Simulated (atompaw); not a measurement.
# A PAW (atompaw) potential for zinc, from input to tests

Aim: build the potential from the settings below, then test how well it stands in for the atom: scattering, ghost states and the plane-wave cutoff that it needs.

The numbers are computed with atompaw 4.2.0.5 (PBE, scalar-relativistic, spin-unpolarised reference atom).

### Step 1. The atom and the settings

The settings as typed:

* element: zinc (Zn, Z = 30)
* type: PAW
* frozen core: [Ne]
* valence charge: 20
* reference configuration: 3s2 3p6 3d10 4s2 4p0
* partial waves: 3s (bound): rc 1.20 bohr; 4s (bound): rc 1.45 bohr; 3p (bound): rc 1.00 bohr; 4p (bound, empty): rc 1.45 bohr; 3d (bound): rc 1.45 bohr; 3d channel at 1.55 Ry: rc 1.45 bohr
* local potential: ultrasoft scheme with l = 3 at 0 Ry, radius 1.00 bohr
* core correction: smooth core density matched at 1.45 bohr
* augmentation charge: sinc compensation charge, radius 1.35 bohr; PAW radius 1.45 bohr; waves and projectors: custom polynom vanderbiltortho

The outer shells as boxes (Hund's rule for the drawing; the calculation is spin-unpolarised):

```
[Ne] core
3s [↑↓]
3p [↑↓][↑↓][↑↓]
3d [↑↓][↑↓][↑↓][↑↓][↑↓]
4s [↑↓]
4p [  ][  ][  ]
```

### Step 2. The generation run

Zn.input reads:

```
Zn 30
GGA-PBE scalarrelativistic loggrid 1500 logderivrange -11 5 401
4 4 3 0 0 0
4 1 0
0 0 0
c
c
v
v
c
v
v
v
2
1.45 1.35 1.00 1.45
n
n
y
1.55
n
custom polynom vanderbiltortho sinc
3 0 ultrasoft
1.20
1.45
1.00
1.45
1.45
1.45
PWSCFOUT
UPFDX 0.0125d0 UPFXMIN -7.d0 UPFZMESH 30.d0
END
```

On the command line:

```
$ atompaw < Zn.input > Zn.log
```

Output in the file Zn (summary file):

```text
 Completed calculations for Zn (AE)

 Exchange-correlation type: GGA, Perdew-Burke-Ernzerhof

 Radial integration grid is logarithmic 
 r0 =   2.7940573E-04 h =   8.3821719E-03   n =      1500 rmax =   8.0000000E+01

 Scalar relativistic calculation

 AEatom converged in  35 iterations
   nz     =  30.00
   delta  =       9.608577959265E-17

 All Electron Orbital energies:         
  n  l      occupancy      energy
  1  0      2.0000000E+00 -7.0012894E+02
  2  0      2.0000000E+00 -8.5135850E+01
  3  0      2.0000000E+00 -9.4984032E+00
  4  0      2.0000000E+00 -4.3943888E-01
  2  1      6.0000000E+00 -7.3794732E+01
  3  1      6.0000000E+00 -6.1299703E+00
  4  1      0.0000000E+00 -8.1992200E-02
  3  2      1.0000000E+01 -7.4530839E-01

 Total energy
   Total                    :    -3592.03754354119701

 ---
 Completed calculations for Zn (SC)

 Exchange-correlation type: GGA, Perdew-Burke-Ernzerhof

 Radial integration grid is logarithmic 
 r0 =   2.7940573E-04 h =   8.3821719E-03   n =      1500 rmax =   8.0000000E+01

 Scalar relativistic calculation

 SCatom converged in   2 iterations
   nz     =  30.00
   delta  =       5.067675908817E-17

 Valence Electron Orbital energies:         
  n  l      occupancy      energy
   3  0      2.0000000E+00 -9.4984032E+00
   4  0      2.0000000E+00 -4.3943888E-01
   3  1      6.0000000E+00 -6.1299703E+00
   4  1      0.0000000E+00 -8.1992199E-02
   3  2      1.0000000E+01 -7.4530839E-01

 Total energy
   Total                    :    -3592.03754355128558
   Valence                  :     -549.85705402737369

 PAW parameters: 
       lmax =            2
         rc =    1.4552241739300231     
        irc =         1022
   rc_shape =    1.3608224614126316     
    rc_vloc =    1.0062783815938710     
    rc_core =    1.4552241739300231     
   Vloc: Non norm-conserving form with l= 3;e=   0.0000E+00
   Projector type: polynomial pseudization + Vanderbilt ortho.
   Sinc^2 compensation charge shape zeroed at   1.3608E+00

 Number of basis functions     6
 No.   n  nodes  l      Energy         Cp coeff         Occ
  1    3    2    0   -0.9498403E+01  0.1946163E+00  0.2000000E+01
  2    4    3    0   -0.4394389E+00  0.6999980E+01  0.2000000E+01
  3    3    1    1   -0.6129970E+01 -0.1941673E+01  0.6000000E+01
  4    4    2    1   -0.8199220E-01  0.5700380E+02  0.0000000E+00
  5    3    0    2   -0.7453084E+00 -0.3461336E+01  0.1000000E+02
  6  999    1    2    0.1550000E+01 -0.3218806E+01  0.0000000E+00

 Eigenvalues of overlap operator (in the basis of projectors):
    1        6.93881852E-01
    2        9.71438895E-01
    3        3.32495736E+00
    4        1.74547230E+02
    5        9.07206894E+02
    6        8.22417541E+05

 Orbital leakage outside PAW augmentation regions
   orb  is_core?  %out_of_sphere
   1 0    T          -0.00
   2 0    T           0.00
   3 0    F           0.98
   4 0    F          90.53
   2 1    T           0.00
   3 1    F           2.10
   4 1    F          97.85
   3 2    F          13.55

 Summary of PAW energies
   Total valence energy     :   -549.85703905792013
   Smooth energy            :     43.56133621056800
   One center               :   -593.41837526848815
   Smooth kinetic           :    101.29464577006156
   Vloc energy              :    -54.96484193006324
   Smooth exch-corr         :    -22.23667201849678
   One-center xc            :   -120.78585592653987
```

Wall time 3.8 s (1 thread of Intel Xeon 6975P-C, shared host).

Partial waves on a coarse radial grid (AE all-electron, PS pseudo):

```csv
r (bohr),4p AE,4p PS,4s AE,4s PS
0.056,0.0570,-0.0008,-0.0302,-0.0302
0.112,0.0926,-0.0033,0.1319,-0.0592
0.167,0.0730,-0.0072,0.1643,-0.0851
0.223,0.0220,-0.0122,0.0929,-0.1079
0.279,-0.0365,-0.0179,-0.0196,-0.1259
0.335,-0.0878,-0.0238,-0.1283,-0.1382
0.390,-0.1251,-0.0292,-0.2097,-0.1442
0.446,-0.1482,-0.0338,-0.2596,-0.1435
0.502,-0.1573,-0.0369,-0.2773,-0.1356
0.558,-0.1546,-0.0379,-0.2677,-0.1206
0.613,-0.1430,-0.0364,-0.2378,-0.0990
0.669,-0.1243,-0.0320,-0.1922,-0.0704
0.725,-0.1008,-0.0245,-0.1365,-0.0358
0.781,-0.0739,-0.0138,-0.0750,0.0040
0.837,-0.0451,0.0002,-0.0106,0.0481
0.892,-0.0158,0.0168,0.0529,0.0946
0.948,0.0143,0.0364,0.1164,0.1440
1.004,0.0442,0.0582,0.1772,0.1943
1.060,0.0736,0.0817,0.2349,0.2446
1.115,0.1015,0.1058,0.2877,0.2927
1.171,0.1290,0.1309,0.3375,0.3397
1.227,0.1553,0.1560,0.3831,0.3839
1.283,0.1803,0.1805,0.4245,0.4247
1.338,0.2038,0.2038,0.4612,0.4612
1.394,0.2263,0.2263,0.4946,0.4946
1.450,0.2476,0.2476,0.5242,0.5242
```

### Step 3. Scattering by logarithmic derivatives

Taken from the files of the generation run. The phase is arctan(r·u′/u) with u = r·R, unwrapped, with energies in Ry. A pole is an energy at which the radial function vanishes at the test radius. The pseudo phase is shifted by a multiple of π to meet the all-electron one at the reference energy. Levels narrower than the energy grid can be missing from the poles. The last column is the largest difference on the grid between −1 and +1 Ry.

| channel | radius (bohr) | reference (Ry) | poles AE | poles PS | window around the reference with phases within 0.05 rad (Ry) | largest difference near zero (rad) |
| --- | --- | --- | --- | --- | --- | --- |
| s | 1.46 | -0.44 | -9.19 | -9.19 | the whole range | 0.003 |
| p | 1.46 | -0.08 | -5.67 | -5.68, 0.38 | below 0.3 | 3.110 |
| d | 1.46 | -0.75 | 0.18 | 0.18 | the whole range | 0.000 |

Phases (rad) along the scan:

```csv
E (Ry),p AE,p PS,d AE,d PS
-11.00,1.332,1.324,1.367,1.367
-10.52,1.322,1.314,1.362,1.363
-10.04,1.311,1.302,1.357,1.358
-9.56,1.298,1.288,1.352,1.352
-9.08,1.280,1.270,1.346,1.347
-8.60,1.257,1.246,1.340,1.340
-8.12,1.224,1.211,1.333,1.333
-7.64,1.167,1.152,1.325,1.326
-7.16,1.041,1.022,1.317,1.317
-6.68,0.536,0.503,1.307,1.308
-6.20,-1.163,-1.163,1.297,1.297
-5.72,-1.553,-1.556,1.284,1.285
-5.24,-1.665,-1.670,1.270,1.270
-4.76,-1.721,-1.728,1.252,1.253
-4.28,-1.758,-1.766,1.231,1.232
-3.80,-1.787,-1.796,1.204,1.205
-3.32,-1.812,-1.821,1.168,1.168
-2.84,-1.836,-1.845,1.115,1.116
-2.36,-1.860,-1.868,1.031,1.031
-1.88,-1.885,-1.892,0.868,0.868
-1.40,-1.912,-1.918,0.442,0.442
-0.92,-1.942,-1.947,-0.631,-0.631
-0.44,-1.977,-1.979,-1.298,-1.298
0.04,-2.019,-2.019,-1.531,-1.531
0.52,-2.069,-5.174,-1.644,-1.644
1.00,-2.132,-5.237,-1.717,-1.717
1.48,-2.212,-5.296,-1.772,-1.772
1.96,-2.319,-5.367,-1.820,-1.820
2.44,-2.463,-5.455,-1.867,-1.867
2.92,-2.660,-5.565,-1.916,-1.916
3.40,-2.921,-5.704,-1.971,-1.970
3.88,-3.234,-5.878,-2.036,-2.034
4.36,-3.548,-6.087,-2.117,-2.113
4.84,-3.813,-6.322,-2.223,-2.217
```

### Step 4. Cutoff and ghost test in a Bessel basis

This step uses the generator's waves and projectors in a separate script. Basis: spherical Bessel functions vanishing at 20 bohr, q² up to the cutoff; potential fixed at the reference.

All-electron valence levels (Ry): 3s -9.4984, 4s -0.4394, 3p -6.1300, 4p -0.0820, 3d -0.7453. The lowest levels of each channel (Ry) by cutoff; the last column sums, over occupied levels, occupation times the distance from the level at 400 Ry. A positive value at high cutoff is not a bound level.

```csv
cutoff (Ry),s #1,s #2,p #1,p #2,d #1,f #1,Σ f·Δε (mRy)
8,-5.4878,-0.2837,-0.4428,0.0222,0.0654,0.1142,50563.4
15,-8.3286,-0.4127,-3.1166,-0.0539,0.0651,0.1142,28577.8
21,-9.2609,-0.4371,-4.6248,-0.0752,-0.0173,0.1142,16790.7
35,-9.4922,-0.4392,-5.6600,-0.0819,-0.7113,0.1142,3172.5
50,-9.4969,-0.4394,-6.0139,-0.0819,-0.7426,0.1142,726.7
60,-9.4975,-0.4394,-6.1069,-0.0819,-0.7432,0.1142,161.7
90,-9.4983,-0.4394,-6.1262,-0.0820,-0.7451,0.1142,24.3
120,-9.4984,-0.4394,-6.1292,-0.0820,-0.7452,0.1142,5.5
160,-9.4984,-0.4394,-6.1298,-0.0820,-0.7453,0.1142,1.0
180,-9.4984,-0.4394,-6.1299,-0.0820,-0.7453,0.1142,0.8
230,-9.4984,-0.4394,-6.1300,-0.0820,-0.7453,0.1142,0.2
400,-9.4984,-0.4394,-6.1300,-0.0820,-0.7453,0.1142,0.0
```

The sum stays within 10 mRy from 120 Ry and within 1 mRy from 180 Ry. The sum leaves out empty levels, which can need more. Ghost test: no level below the all-electron spectrum of its channel (s, p, d, f tested).

### Step 5. Outcome

| quantity | value |
| --- | --- |
| cutoffs for 10 and 1 mRy, occupied levels | 120 Ry and 180 Ry |
| bound ghosts | none found |
| largest phase difference near zero energy, channels read | 3.110 rad |
| lowest eigenvalue of the overlap (Bessel basis) | 0.492 (p) |
| share of valence orbitals outside the PAW sphere | 3s 1 %, 4s 91 %, 3p 2 %, 4p 98 %, 3d 14 % |
| UPF file | written |

It counts as hard, with 120 Ry needed at the looser tolerance. The slowest occupied level is 3p: taken alone it needs 120 Ry to come within 1 mRy, against 70 Ry for 3d. The Bessel-basis test finds no level below the valence levels. Of the channels read, p scatters worst near zero energy, by up to 3.11 rad. A step near π is an extra or missing state, not a misfit of shape. The pseudo curves have a pole with no partner nearby in the atom's: p at 0.38 Ry. At positive energy that is a spurious or a displaced resonance.
